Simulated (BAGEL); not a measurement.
**singlet GeH3O+, step by step**

We compute the energy (singlet GeH3O+, HF/def2-SVP), then a single-point energy (doublet GeH3O, NEVPT2(3,2)/def2-SVP), then the energy (doublet GeH3O, CASPT2(3,2)/def2-SVP) of GeH3O. 

Program for the calculation: BAGEL 1.2.2.

## (1) The system as given

The species is GeH3O+ (5 atoms), meant as a singlet with charge +1. As SMILES of the parent species, `[O][GeH3]`. The Ge2–H5 distance was set to 3.536 Å, away from the relaxed value. That shape belongs to the parent species and isn't relaxed for this state. At this shape a bond of the SMILES string is far longer than usual.

Bond lengths: O1–Ge2 1.795 Å, Ge2–H3 1.536 Å, Ge2–H4 1.536 Å. Angles: O1–Ge2–H3 109.7°, O1–Ge2–H4 109.7°, H3–Ge2–H4 111.5°.

## (2) The energy at HF/def2-SVP (density fitting with svp-jkfit) (run 1)

The input, calc.json:

```json
{ "bagel": [

{
  "title": "molecule",
  "basis": "svp",
  "df_basis": "svp-jkfit",
  "angstrom": true,
  "geometry": [
    { "atom": "O", "xyz": [   -2.696335,   -1.050028,    0.259504 ] },
    { "atom": "Ge", "xyz": [   -1.180135,   -1.524928,   -0.574696 ] },
    { "atom": "H", "xyz": [   -1.414635,   -1.559828,   -2.092496 ] },
    { "atom": "H", "xyz": [   -0.704435,   -2.886728,   -0.046296 ] },
    { "atom": "H", "xyz": [    1.035700,    1.073400,    0.341400 ] }
  ]
},
{ "title": "hf", "charge": 1 },
{ "title": "print", "file": "orbitals.molden", "orbitals": true }

]}
```

Run with:

```console
BAGEL_NUM_THREADS=1 BAGEL calc.json > calc.out
```

What it wrote:

```text
* using 1 threads per process

  ===============================================================
  ===============================================================

  *** Geometry ***

  { "atom" : "O", "xyz" : [     -5.095335,     -1.984265,      0.490391 ] },
  { "atom" : "Ge", "xyz" : [     -2.230132,     -2.881696,     -1.086018 ] },
  { "atom" : "H", "xyz" : [     -2.673273,     -2.947648,     -3.954244 ] },
  { "atom" : "H", "xyz" : [     -1.331189,     -5.455125,     -0.087487 ] },
  { "atom" : "H", "xyz" : [      1.957189,      2.028432,      0.645152 ] },

  Number of auxiliary basis functions:      397

  Since a DF basis is specified, we compute 2- and 3-index integrals:
    o Being stored without compression. Storage requirement is 0.012 GB

  Number of basis functions:       61
  Number of electrons      :       43

    * METHOD: MOLECULE                             0.14

  *** RHF ***

  === Nuclear Repulsion ===
   106.8692346699

      * DIIS with orbital gradients will be used.

  === RHF iteration (svp) ===
      0      -2150.53473020          0.03224850           0.03
      1      -2147.64412029          0.08295733           0.03
      2      -2150.88158961          0.01047277           0.03
[... 19 lines of this table left out ...]
     22      -2150.97813370          0.00000000           0.03
    * SCF iteration converged.

    * Permanent dipole moment:
           (   -3.116994,    -1.917968,    -0.162083) a.u.

    * METHOD: HF                                   0.87

    * METHOD: PRINT                                0.02

  ===============================================================
```

Wall time 1.4 s (1 thread of AMD EPYC 7R43 (Zen 3), shared host); peak memory 0.14 GiB.

## (3) Doublet neutral GeH3O: a single-point energy at NEVPT2(3,2)/def2-SVP (density fitting with svp-jkfit) (run 2)

The input, input.json:

```json
{ "bagel": [

{
  "title": "molecule",
  "basis": "svp",
  "df_basis": "svp-jkfit",
  "angstrom": true,
  "geometry": [
    { "atom": "O", "xyz": [      -2.696335,      -1.050028,       0.259504 ] },
    { "atom": "Ge", "xyz": [      -1.180135,      -1.524928,      -0.574696 ] },
    { "atom": "H", "xyz": [      -1.414635,      -1.559828,      -2.092496 ] },
    { "atom": "H", "xyz": [      -0.704435,      -2.886728,      -0.046296 ] },
    { "atom": "H", "xyz": [       1.035700,       1.073400,       0.341400 ] }
  ]
},

{
  "title": "hf",
  "charge": 1
},

{
  "title": "casscf",
  "nstate": 1,
  "nact": 2,
  "nclosed": 20,
  "nspin": 1,
  "active": [21, 22],
  "maxiter": 200,
  "natocc": true
},

{
  "title": "nevpt2",
  "nstate": 1,
  "nact": 2,
  "nclosed": 20,
  "nspin": 1,
  "active": [21, 22],
  "maxiter": 200,
  "natocc": true,
  "ncore": 10
},

{
  "title": "print",
  "file": "orbitals.molden",
  "orbitals": true
}

]}
```

Run with:

```console
BAGEL_NUM_THREADS=1 BAGEL input.json > input.out
```

What it wrote:

```text
* using 1 threads per process

  ===============================================================
  ===============================================================

  *** Geometry ***

[... 29 lines left out ...]
    * SCF iteration converged.
[... 1 line left out ...]
    * Permanent dipole moment:
[... 2 lines left out ...]
    * METHOD: HF                                   0.88

  ---------------------------
      CASSCF calculation
  ---------------------------

    ==== Active orbitals : =====
         Orbital 21
         Orbital 22
    ============================

    * nstate   :      1
    * nclosed  :     20
    * nact     :      2
    * nvirt    :     39
  === CASSCF iteration (svp) ===

    * Using the second-order algorithm

      0  0     -2151.41210460     1.94e-02      0.01

      1  0     -2151.44534470     1.83e-03      0.18
[... 21 lines of this table left out ...]
     12  0     -2151.43551145     1.93e-01      0.78

  ERROR: EXCEPTION RAISED:  max size reached in AugHess
```

It took 6 s on 1 thread of AMD EPYC 7R43 (Zen 3), shared host; peak memory 0.14 GiB.

No converged result was reached.

## (4) Doublet neutral GeH3O: the energy at CASPT2(3,2)/def2-SVP (density fitting with svp-jkfit) (run 3)

The input, caspt2.json:

```json
{ "bagel" : [

{
  "title" : "molecule",
  "basis" : "svp",
  "df_basis" : "svp-jkfit",
  "angstrom" : true,
  "geometry" : [
    { "atom" : "O", "xyz" : [      -2.696335,      -1.050028,       0.259504 ] },
    { "atom" : "Ge", "xyz" : [      -1.180135,      -1.524928,      -0.574696 ] },
    { "atom" : "H", "xyz" : [      -1.414635,      -1.559828,      -2.092496 ] },
    { "atom" : "H", "xyz" : [      -0.704435,      -2.886728,      -0.046296 ] },
    { "atom" : "H", "xyz" : [       1.035700,       1.073400,       0.341400 ] }
  ]
},

{
  "title" : "hf",
  "charge" : 1
},

{
  "title" : "casscf",
  "nstate" : 1,
  "nact" : 2,
  "nclosed" : 20,
  "nspin" : 1,
  "active" : [21, 22],
  "maxiter" : 200,
  "natocc" : true
},

{
  "title" : "print",
  "file" : "orbitals.molden",
  "orbitals" : true
},

{
  "title" : "smith",
  "method" : "caspt2",
  "ms" : true,
  "xms" : true,
  "sssr" : true,
  "shift" : 0.2,
  "shift_imag" : true,
  "ncore" : 10
}

]}
```

Run with:

```console
BAGEL_NUM_THREADS=1 BAGEL caspt2.json > caspt2.out
```

What it wrote:

```text
* using 1 threads per process

  ===============================================================
  ===============================================================

  *** Geometry ***

[... 29 lines left out ...]
    * SCF iteration converged.
[... 1 line left out ...]
    * Permanent dipole moment:
[... 2 lines left out ...]
    * METHOD: HF                                   0.89

  ---------------------------
      CASSCF calculation
  ---------------------------

    ==== Active orbitals : =====
         Orbital 21
         Orbital 22
    ============================

    * nstate   :      1
    * nclosed  :     20
    * nact     :      2
    * nvirt    :     39
  === CASSCF iteration (svp) ===

    * Using the second-order algorithm

      0  0     -2151.41210460     1.94e-02      0.01

      1  0     -2151.44534470     1.83e-03      0.17
[... 21 lines of this table left out ...]
     12  0     -2151.43551145     1.93e-01      0.69

  ERROR: EXCEPTION RAISED:  max size reached in AugHess
```

Wall time 5.7 s (1 thread of AMD EPYC 7R43 (Zen 3), shared host); peak memory 0.14 GiB.

The run stopped without converging.

## (5) Results

| quantity | value |
| --- | --- |
| run 1, HF/def2-SVP: total energy | -2150.97813 Eh |
| run 1, HF/def2-SVP: HOMO energy | -15.48 eV |
| run 1, HF/def2-SVP: LUMO energy | -10.76 eV |
| run 1, HF/def2-SVP: HOMO–LUMO gap | 4.72 eV |
| doublet neutral GeH3O, run 2 | no result (not converged) |
| doublet neutral GeH3O, run 3 | no result (not converged) |

2 of the 3 runs did not end normally.
